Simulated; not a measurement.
**(111) superlattice of 14 and 10 atomic planes of ZnSe and ZnS, in-plane a of ZnS, 24 atoms**

Aim: a base single point, then the same cell under other settings, to see what each one moves.

Program: an electronic-structure code, PAW, plane waves. These are calculated values, not measurements.

## Step 1: Starting point

24 atoms (12 Zn, 7 Se, 5 S); a = 3.787 Å, b = 3.787 Å, c = 39.069 Å, α = 90.00°, β = 90.00°, γ = 120.00°. All atoms were shaken off their sites by about 0.02 Å along each axis.

Coordinates:

```xyz
24
Lattice="2.6781 -2.6781 0.0000 0.0000 2.6781 -2.6781 22.5566 22.5566 22.5566" Properties=species:S:1:pos:R:3 pbc="T T T"
Zn    2.6977   -2.6516    0.0156
Zn    8.4999    5.8138    3.1862
Zn   11.7124   11.7044   11.6648
Zn   19.8646   17.2052   14.5210
Zn    2.8391    2.8543    0.1626
Zn    8.6628    8.6546    5.9817
Zn   14.5112   14.5013   11.8647
Zn   19.9078   19.8959   17.1920
Zn    5.6617    2.9966    2.9796
Zn   11.4856    8.8285    8.8535
Zn   17.1924   14.5312   14.4605
Zn   22.5333   19.8633   19.8587
Se    4.1337    1.4533   -1.1954
Se    9.9646    7.2709    4.6259
Se   15.8071   13.1630   10.4837
Se    4.2776    4.3233    1.6112
Se   10.1419   10.1291    7.4115
Se    7.1553    4.4261    4.4476
Se   13.0032   10.3454   10.2663
S    18.5506   21.2193   15.8723
S    15.8943   15.8401   13.2066
S    21.1970   21.1905   18.5680
S    18.5221   15.8453   15.8707
S    23.8737   21.1909   21.2184
```

## Step 2: Single point with PBEsol

in.yaml reads:

```yaml
crystal:
  lattice:
    - [2.678134, -2.678134, 0.000000]
    - [0.000000, 2.678134, -2.678134]
    - [22.556583, 22.556583, 22.556583]
  atoms:
    - { symbol: Zn, position: [0.999621, 0.001864, 0.000911] }
    - { symbol: Zn, position: [0.995699, 0.988422, 0.258608] }
    - { symbol: Zn, position: [0.006926, 0.010846, 0.518425] }
    - { symbol: Zn, position: [0.996085, 0.999161, 0.762391] }
    - { symbol: Zn, position: [0.331247, 0.668165, 0.086539] }
    - { symbol: Zn, position: [0.334716, 0.666383, 0.344306] }
    - { symbol: Zn, position: [0.330630, 0.657563, 0.604068] }
    - { symbol: Zn, position: [0.339511, 0.674583, 0.842263] }
    - { symbol: Zn, position: [0.665533, 0.335930, 0.171981] }
    - { symbol: Zn, position: [0.658321, 0.324503, 0.431028] }
    - { symbol: Zn, position: [0.671243, 0.348829, 0.682493] }
    - { symbol: Zn, position: [0.665207, 0.333460, 0.919986] }
    - { symbol: Se, position: [0.996894, 0.992945, 0.064897] }
    - { symbol: Se, position: [0.999742, 0.993696, 0.323060] }
    - { symbol: Se, position: [0.991683, 0.996046, 0.583035] }
    - { symbol: Se, position: [0.326183, 0.669431, 0.150909] }
    - { symbol: Se, position: [0.341419, 0.678079, 0.409082] }
    - { symbol: Se, position: [0.676710, 0.334352, 0.236872] }
    - { symbol: Se, position: [0.671452, 0.350502, 0.496749] }
    - { symbol: S, position: [0.001211, 0.998877, 0.822261] }
    - { symbol: S, position: [0.341276, 0.662292, 0.664123] }
    - { symbol: S, position: [0.328035, 0.653635, 0.900779] }
    - { symbol: S, position: [0.663169, 0.326858, 0.742401] }
    - { symbol: S, position: [0.664424, 0.327072, 0.979507] }
kpoints:
  mp_grid: { grid: [4, 4, 1] }
hamiltonian:
  xc: pbesol
scf:
  occupations: { method: fermi_dirac, width: 0.01 }
output:
  forces: true
  eigenvalues: true
  stress: true
  populations: true
  write_density: true
  write_potential: true
  elf: true
  volumetric_format: npy
```

The run is started by

```sh
dft run in.yaml --threads 2 --pin off --max-ram 30400MiB --runs-dir r --events-out ev --progress --plain --backend cuda --devices 0, --max-vram 18GiB
```

Standard output:

```text
Pseudopotentials: kind: paw
Functional definition: PBEsol
  exchange = pbesol_x
  correlation = pbesol_c
Crystal: 24 atoms, lattice volume = 485.355 Å³
Basis set: ecut = 420 eV, 9515 PW (Γ), exchange–correlation on 54×54×540 points (8 copies of the dense FFT grid, shifted against one another)
Bands: 172, of which v1, the nominal top of the filled ones, is band 143 counted from 1 (142 counted from 0)
Symmetry: 1 space group operations
Space group: P1 (ITA 1), of the structure as read, at distance tolerance 7.9e-5 Å
k-points: 10 of 16 (time reversal used)
Non-local potential: Zn, projectors of the file, l = 0: 2, l = 1: 2, l = 2: 3, l = 3: 1
Non-local potential: Se, projectors of the file, l = 0: 2, l = 1: 2, l = 2: 3, l = 3: 1
Non-local potential: S, projectors of the file, l = 0: 2, l = 1: 2, l = 2: 2
PAW form: soft (Blöchl's): semilocal exchange-correlation on the pseudo side does not see the compensation charge
PAW frozen core: Zn, regenerated for the run's functional, and the local potential with it (the file was generated under x = pbe(κ = 0.804, μ = 0.2195149727645171), c = pbe(β = 0.06672455060314922))
PAW frozen core: Se, regenerated for the run's functional, and the local potential with it (the file was generated under x = pbe(κ = 0.804, μ = 0.2195149727645171), c = pbe(β = 0.06672455060314922))
PAW frozen core: S, regenerated for the run's functional, and the local potential with it (the file was generated under x = pbe(κ = 0.804, μ = 0.2195149727645171), c = pbe(β = 0.06672455060314922))
PAW one-centre angular grid: Zn, 590 points (default); XC on 64 Gauss nodes
PAW one-centre angular grid: Se, 590 points (default); XC on 64 Gauss nodes
PAW one-centre angular grid: S, 110 points (default); XC on 64 Gauss nodes
Initial density: superposition of atomic densities (neutral atoms: chi_scale 0, normalization atom), corrected by the library's trained network
Initial wavefunctions: pseudopotential atomic-orbital guess
Functional: x = pbesol(κ = 0.804, μ = 0.12345679012345678), c = pbesol(β = 0.046)
SCF iter   1: F=—  HF=-81780.851844 eV  |F-HF|=—  |Δ(HF+E_count)|=         —  Δρ=4.26e-3  dr2=1.99e-1  ethr=1.77e-3  ⟨swp⟩=5.7  Hψ=6776  notcnv=0  defer=76
preconditioner: auto → Resta (q_TF=auto, 2.498 Å⁻¹)  ε∞=6.1  [insulator: Δε(μ)=1.316 eV  Ē_g=11.001 eV  σ=0.010 eV  W_gap=1.00  n_scr=144 (ndim 8)  ℏωp=24.8 eV  f_vac=0.064  D(μ)=0.00/eV (n_scr^D=0)  ε∞_Penn≈6.1]
SCF iter   2: F=—  HF=-81780.813360 eV  |F-HF|=—  |Δ(HF+E_count)|=   3.85e-2  Δρ=1.48e-3  dr2=3.59e-2  ethr=6.95e-5  ⟨swp⟩=2.3  Hψ=2904  notcnv=0  defer=224
SCF iter   3: F=—  HF=-81780.807665 eV  |F-HF|=—  |Δ(HF+E_count)|=   5.70e-3  Δρ=1.31e-3  dr2=7.68e-3  ethr=1.25e-5  ⟨swp⟩=4.4  Hψ=2644  notcnv=0  defer=224
SCF iter   4: F=—  HF=-81780.804613 eV  |F-HF|=—  |Δ(HF+E_count)|=   3.05e-3  Δρ=4.03e-4  dr2=1.12e-3  ethr=2.68e-6  ⟨swp⟩=2.3  Hψ=3017  notcnv=0  defer=220
SCF iter   5: F=—  HF=-81780.804973 eV  |F-HF|=—  |Δ(HF+E_count)|=   3.60e-4  Δρ=1.12e-4  dr2=6.97e-5  ethr=3.93e-7  ⟨swp⟩=2.0  Hψ=2619  notcnv=0  defer=220
SCF iter   6: F=—  HF=-81780.805134 eV  |F-HF|=—  |Δ(HF+E_count)|=   1.61e-4  Δρ=4.18e-5  dr2=7.88e-6  ethr=2.44e-8  ⟨swp⟩=2.0  Hψ=2984  notcnv=0  defer=220
SCF iter   7: F=—  HF=-81780.805141 eV  |F-HF|=—  |Δ(HF+E_count)|=   6.09e-6  Δρ=3.43e-5  dr2=3.57e-6  ethr=2.76e-9  ⟨swp⟩=2.0  Hψ=2930  notcnv=0  defer=220
SCF iter   8: F=—  HF=-81780.805139 eV  |F-HF|=—  |Δ(HF+E_count)|=   1.25e-6  Δρ=9.16e-6  dr2=3.77e-7  ethr=1.25e-9  ⟨swp⟩=2.0  Hψ=2485  notcnv=0  defer=220
SCF iter   9: F=-81780.805140 eV  HF=-81780.805140 eV  |F-HF|=1.22e-8  |Δ(HF+E_count)|=   4.23e-7  Δρ=3.09e-6  dr2=5.72e-8  ethr=3.50e-11  ⟨swp⟩=18.1  Hψ=20216  notcnv=0
SCF 1 converged in 9 iterations: F = -81780.805140 eV  dr2 = 5.72e-8
SCF converged after 9 iterations
Free energy (F): -81780.805140 eV
Harris-Foulkes:  -81780.805140 eV  (|F-HF|=1.22e-8)
Internal energy: -81780.805140 eV  (E = F + TS)
E sigma→0 (E₀):  -81780.805140 eV
Fermi energy:    8.196242 eV
--- Per-component energies (eV) ---
  E_band       = -2512.021363
  E_kinetic    = 2961.880979
  E_local      = -66478.787152  (includes V_loc(G=0)·N_el)
  E_nonlocal   = 3372.779498
  E_hartree    = 31320.257461
  E_xc         = -2843.273825
  E_vxc        = -1768.487802  (∫ρ·V_xc dr)
  E_paw        = -37479.724496  (= ΣΔE_a)
  E_vpaw       = -3239.938858  (= ΣTr[D̂ρ^β])
  E_aug_tail   = -0.008835  (compensation charges beyond the density's cutoff)
  E_ewald      = -12650.865928
  E_core_change = 16.937159  (= ΣΔE_core)
  E_smearing   = -0.000000  (= −TS)
  E_closure    = -0.000000  (closes the sum)
  Σ components = -81780.805140   (vs F -81780.805140, Δ=0.00e0)
--- Forces (eV/Å), atoms counted from 1 ---
  atom   1  Zn    -0.08271047    -0.15112232     0.05409479
  atom   2  Zn     0.70561839     0.38090256     0.10457180
  atom   3  Zn     0.35316236     0.58660581     0.26885773
  atom   4  Zn    -0.02268826    -0.13171105     0.05729358
  atom   5  Zn     0.37344597     0.22172831     0.57368215
  atom   6  Zn     0.42819248     0.36169846     0.57828705
  atom   7  Zn     0.21230577     0.56615106     0.22535786
  atom   8  Zn    -0.29102361    -0.27716751    -0.07555959
  atom   9  Zn     0.34694002     0.61532156     0.48217546
  atom  10  Zn     0.84620027     0.62788943    -0.02943585
  atom  11  Zn     0.24822411    -0.34430436     0.48443361
  atom  12  Zn    -0.04620169    -0.15350983     0.21740683
  atom  13  Se    -0.37677421    -0.20354500    -0.59086870
  atom  14  Se    -0.38671908    -0.32372711    -0.58410690
  atom  15  Se    -0.36557827    -0.77984459    -0.43623700
  atom  16  Se    -0.27571539    -0.61109541    -0.43530276
  atom  17  Se    -0.75801355    -0.52584219     0.12634386
  atom  18  Se    -0.76203795    -0.38900651    -0.13498736
  atom  19  Se    -0.48558066    -0.71474341    -0.31821843
  atom  20  S      0.06403155     0.05801281    -0.11837376
  atom  21  S     -0.29618473     0.35388694    -0.48876191
  atom  22  S      0.20878833     0.31483291    -0.08494753
  atom  23  S      0.07252624     0.15892202    -0.03861517
  atom  24  S      0.28980054     0.35967630     0.16291579
  max |Σ_I F_I| component: 8.89e-6 eV/Å
--- Stress (GPa, compression-positive) ---
        3.859358      -2.674585      -2.523508
       -2.674585       3.860685      -2.768244
       -2.523508      -2.768244       3.852891
  P = ⅓ Tr σ = 3.8576 GPa (38.576 kbar)
--- Band table (eV; the first three rows and the last of 10) ---
  k-point 0: bands = [... 131 lower levels ..., "6.8650", "6.9547", "6.9868", "7.0219", "7.1098", "7.1344", "7.2416", "7.2877", "7.4255", "7.5031", "7.7246", "7.7797", "8.6127", "9.3335", "9.5244", "9.8933", "10.0490", "10.0908", "10.2419", "10.3631", "10.4560", "10.5297", "10.7675", "10.9366", ... 17 higher levels ...]
  k-point 1: bands = [... 131 lower levels ..., "5.7877", "5.8775", "5.9867", "6.0437", "6.1157", "6.3189", "6.3807", "6.4142", "6.5383", "6.7660", "6.7956", "7.0925", "9.8077", "10.3530", "10.6536", "10.7228", "10.8262", "10.9762", "11.1381", "11.2514", "11.3416", "11.3938", "11.4565", "11.6363", ... 17 higher levels ...]
  k-point 2: bands = [... 131 lower levels ..., "5.1224", "5.2334", "5.4343", "5.5165", "5.6309", "5.7108", "5.8059", "5.8485", "5.9792", "6.1840", "6.2954", "6.5172", "9.5908", "9.6572", "10.0772", "10.1817", "10.3097", "10.4171", "10.4867", "10.6075", "10.6998", "10.9209", "10.9316", "10.9706", ... 17 higher levels ...]
  k-point 9: bands = [... 131 lower levels ..., "5.1134", "5.2377", "5.4416", "5.5116", "5.6267", "5.7059", "5.7649", "5.8510", "5.9857", "6.1748", "6.3305", "6.5133", "9.6026", "9.6612", "10.1192", "10.1670", "10.3409", "10.4537", "10.5201", "10.6400", "10.7183", "10.9207", "10.9599", "10.9914", ... 17 higher levels ...]
--- Löwdin populations: 24 sites ---
  site symbol       q [e]
     0     Zn     10.7437
     1     Zn     10.7376
     2     Zn     10.7374
     3     Zn     10.7242
     4     Zn     10.7372
     5     Zn     10.7356
     6     Zn     10.7221
     7     Zn     10.7199
     8     Zn     10.7351
     9     Zn     10.7420
    10     Zn     10.7163
    11     Zn     10.7184
    12     Se     17.0552
    13     Se     17.0552
    14     Se     17.0612
    15     Se     17.0561
    16     Se     17.0562
    17     Se     17.0583
    18     Se     17.0558
    19      S      7.0745
    20      S      7.0715
    21      S      7.0702
    22      S      7.0747
    23      S      7.0700
  spilling = 0.008642 (of n_electrons = 286.000000)
```

Wall time 11 s (1 × data-centre GPU with 2 threads, shared host); peak host memory 1.3 GiB.

At a 4×4×1 mesh the filled levels end at 7.780 eV and the empty ones begin at 8.613 eV, a spacing of 0.83 eV.

Planar mean of the electrostatic potential energy along c, from its mean:

z (Å), v (eV) and a bar:
```
     0.00      -4.67 ######
     0.72       2.28 #####################
     1.30       5.43 ############################
     2.03       0.56 ##################
     2.60      -2.76 ##########
     3.33      -5.80 ###
     3.91       0.27 #################
     4.63       5.51 #############################
     5.21       1.98 #####################
     5.93      -2.59 ###########
     6.66      -5.99 ###
     7.24       0.25 #################
     7.96       5.74 #############################
     8.54       2.53 ######################
     9.26      -1.83 ############
     9.84      -6.25 ##
    10.56      -0.19 ################
    11.29       5.80 #############################
    11.87       3.01 #######################
    12.59      -1.58 #############
    13.17      -6.22 ##
    13.89      -0.33 ################
    14.47       5.56 #############################
    15.19       3.59 ########################
    15.77      -0.17 ################
    16.50      -5.68 ####
    17.22      -0.75 ###############
    17.80       5.50 #############################
    18.52       4.80 ###########################
    19.10       0.42 #################
    19.82      -5.04 #####
    20.40      -2.99 ##########
    21.13       5.02 ############################
    21.71       6.11 ##############################
    22.43       0.63 ##################
    23.15      -4.89 #####
    23.73      -3.28 #########
    24.45       4.85 ###########################
    25.03       5.59 #############################
    25.76      -2.44 ###########
    26.34      -6.95 #
    27.06      -0.47 ###############
    27.64       5.63 #############################
    28.36       2.97 #######################
    29.08      -4.57 ######
    29.66      -5.28 #####
    30.39       1.94 #####################
    30.97       5.94 ##############################
    31.69       0.01 ################
    32.27      -5.36 ####
    32.99      -3.66 ########
    33.72       3.95 #########################
    34.29       4.89 ###########################
    35.02      -2.97 ##########
    35.60      -7.30 
    36.32      -1.22 ##############
    36.90       4.88 ###########################
    37.62       2.40 ######################
    38.20      -3.37 #########
    38.92      -5.75 ###
```

Density in a lattice plane of the grid's cell (edges 3.79 and 39.07 Å, at 0.002 of the third edge), which holds Zn and Se and S.

Ten even steps from ' ' (0.01 e/Å³) to '@' (44.73 e/Å³):
```
            
            
            
            
..          
            
            
            
            
            
            
            
            
            
::          
            
            
            
            
@@          
```
Columns run along the first of these edges and rows up along the second, over one cell in 6 and 20 even steps from the bottom left corner. Atoms in the plane (fractional): Zn at (1.00, 0.00), Zn at (1.00, 0.26), Zn at (0.01, 0.52), Zn at (1.00, 0.76), Se at (1.00, 0.06), Se at (1.00, 0.32), Se at (0.99, 0.58), S at (0.00, 0.82).

ELF in the same plane.

Ten even steps from ' ' (0.00) to '@' (0.87):
```
    ..::..  
  ..**%%**..
##**::..::**
@@%%--  --%%
  ..**%%**..
    ......  
    ==##++  
##%%==::++%%
**++..  ..++
..::**##**::
    ..::..  
  ..**%%**..
####--::--##
@@%%==  --%%
  ..++##++..
    ......  
  ::##%%**..
++==::..::==
##%%++  ++%%
  ..--**--..
```
Columns run along the first of these edges and rows up along the second, over one cell in 6 and 20 even steps from the bottom left corner. Atoms in the plane (fractional): Zn at (1.00, 0.00), Zn at (1.00, 0.26), Zn at (0.01, 0.52), Zn at (1.00, 0.76), Se at (1.00, 0.06), Se at (1.00, 0.32), Se at (0.99, 0.58), S at (0.00, 0.82).

Both are smooth fields of the valence electrons: close to the nuclei they are not physical.

Outside the cores ELF peaks at 0.90 on the S–Zn line, 0.8 Å from S; 0.83 on the Se–Zn line, 0.9 Å from Se.

## Step 3: Run again with xc grid 3

in.yaml, as its differences from that of step 2:

```diff
@@ -32,2 +32,3 @@
   mp_grid: { grid: [4, 4, 1] }
+basis: { xc_grid: 3 }
 hamiltonian:
@@ -36,2 +37,3 @@
   occupations: { method: fermi_dirac, width: 0.01 }
+  max_iter: 50
 output:
@@ -40,3 +42,2 @@
   stress: true
-  populations: true
   write_density: true
```

The run is started by

```sh
dft run in.yaml --threads 2 --pin off --max-ram 30400MiB --runs-dir r --events-out ev --progress --plain --backend cuda --devices 0, --max-vram 18GiB
```

Standard output, shortened:

```text
[... 2 set-up lines as earlier in the session ...]
[...]
Crystal: 24 atoms, lattice volume = 485.355 Å³
Basis set: ecut = 420 eV, 9515 PW (Γ), exchange–correlation on 81×81×810 points (27 copies of the dense FFT grid, shifted against one another)
Bands: 172, of which v1, the nominal top of the filled ones, is band 143 counted from 1 (142 counted from 0)
[... 2 set-up lines as earlier in the session ...]
k-points: 10 of 16 (time reversal used)
[...]
SCF iter   1: F=—  HF=-81780.851778 eV  |F-HF|=—  |Δ(HF+E_count)|=         —  Δρ=4.26e-3  dr2=1.99e-1  ethr=1.77e-3  ⟨swp⟩=5.7  Hψ=6776  notcnv=0  defer=76
[...]
SCF iter   9: F=-81780.805146 eV  HF=-81780.805146 eV  |F-HF|=1.24e-8  |Δ(HF+E_count)|=   4.23e-7  Δρ=3.09e-6  dr2=5.72e-8  ethr=3.50e-11  ⟨swp⟩=17.8  Hψ=19575  notcnv=0
[...]
SCF converged after 9 iterations
Free energy (F): -81780.805146 eV
[...]
E sigma→0 (E₀):  -81780.805146 eV
Fermi energy:    8.196242 eV
[...]
--- Forces (eV/Å), atoms counted from 1 ---
  atom   1  Zn    -0.08271029    -0.15112212     0.05409494
  atom   2  Zn     0.70561849     0.38090261     0.10457174
  atom   3  Zn     0.35316237     0.58660586     0.26885772
  atom   4  Zn    -0.02268825    -0.13171099     0.05729355
  atom   5  Zn     0.37344597     0.22172825     0.57368221
  atom   6  Zn     0.42819256     0.36169850     0.57828718
  atom   7  Zn     0.21230557     0.56615098     0.22535766
  atom   8  Zn    -0.29102361    -0.27716752    -0.07555968
[...]
--- Stress (GPa, compression-positive) ---
        3.859359      -2.674585      -2.523508
       -2.674585       3.860686      -2.768244
       -2.523508      -2.768244       3.852892
  P = ⅓ Tr σ = 3.8576 GPa (38.576 kbar)
--- Band table (eV; the first three rows and the last of 10) ---
[...]
```

Wall time 16 s (1 × data-centre GPU with 2 threads, shared host); peak host memory 1.4 GiB.

Compared with the base run, energy 0.0 meV/atom; forces by 0.000 eV/Å rms; pressure 0.00 GPa; frontier spacing 0.83 eV (base 0.83).

## Step 4: Variant: mixer msr1, k points 2×2×1

in.yaml, as its differences from that of step 3:

```diff
@@ -31,4 +31,3 @@
 kpoints:
-  mp_grid: { grid: [4, 4, 1] }
-basis: { xc_grid: 3 }
+  mp_grid: { grid: [2, 2, 1] }
 hamiltonian:
@@ -37,3 +36,4 @@
   occupations: { method: fermi_dirac, width: 0.01 }
-  max_iter: 50
+  max_iter: 80
+  mixing: { algorithm: msr1 }
 output:
@@ -42,5 +42 @@
   stress: true
-  write_density: true
-  write_potential: true
-  elf: true
-  volumetric_format: npy
```

The run is started by

```sh
dft run in.yaml --threads 2 --pin off --max-ram 30400MiB --runs-dir r --events-out ev --progress --plain --backend cuda --devices 0, --max-vram 18GiB
```

Standard output, shortened:

```text
[... 2 set-up lines as earlier in the session ...]
[...]
Crystal: 24 atoms, lattice volume = 485.355 Å³
Basis set: ecut = 420 eV, 9515 PW (Γ), exchange–correlation on 54×54×540 points (8 copies of the dense FFT grid, shifted against one another)
Bands: 172, of which v1, the nominal top of the filled ones, is band 143 counted from 1 (142 counted from 0)
[... 2 set-up lines as earlier in the session ...]
k-points: 4
[...]
SCF iter   1: F=—  HF=-81771.675962 eV  |F-HF|=—  |Δ(HF+E_count)|=         —  Δρ=8.87e-3  dr2=4.95e-1  ethr=1.77e-3  ⟨swp⟩=6.0  Hψ=2758  notcnv=0  defer=36
[...]
SCF iter  10: F=-81771.563766 eV  HF=-81771.563766 eV  |F-HF|=4.98e-9  |Δ(HF+E_count)|=   9.88e-8  Δρ=2.84e-6  dr2=3.96e-8  ethr=3.50e-11  ⟨swp⟩=11.2  Hψ=3284  notcnv=0
[...]
SCF converged after 10 iterations
Free energy (F): -81771.563766 eV
[...]
E sigma→0 (E₀):  -81771.563766 eV
Fermi energy:    8.314748 eV
[...]
--- Forces (eV/Å), atoms counted from 1 ---
  atom   1  Zn     0.06615439    -0.00400520     0.20384692
  atom   2  Zn     0.83589118     0.50594419     0.22417132
  atom   3  Zn     0.46892027     0.70787788     0.38713357
  atom   4  Zn     0.12304487     0.01350525     0.20317374
  atom   5  Zn     0.50242396     0.34936427     0.70481554
  atom   6  Zn     0.55380281     0.48780044     0.70754597
  atom   7  Zn     0.33333020     0.69231690     0.34801460
  atom   8  Zn    -0.14378337    -0.12921815     0.07575796
[...]
--- Stress (GPa, compression-positive) ---
        7.352213      -5.267314      -5.128592
       -5.267314       7.358035      -5.368811
       -5.128592      -5.368811       7.341783
  P = ⅓ Tr σ = 7.3507 GPa (73.507 kbar)
--- Band table (eV) ---
[...]
```

It took 5.6 s on 1 × data-centre GPU with 2 threads, shared host; peak host memory 1.2 GiB.

Compared with the base run, energy +385.1 meV/atom; forces by 0.135 eV/Å rms; pressure +3.49 GPa; frontier spacing 0.83 eV (base 0.83).

(Continued in part 2 of 2.)
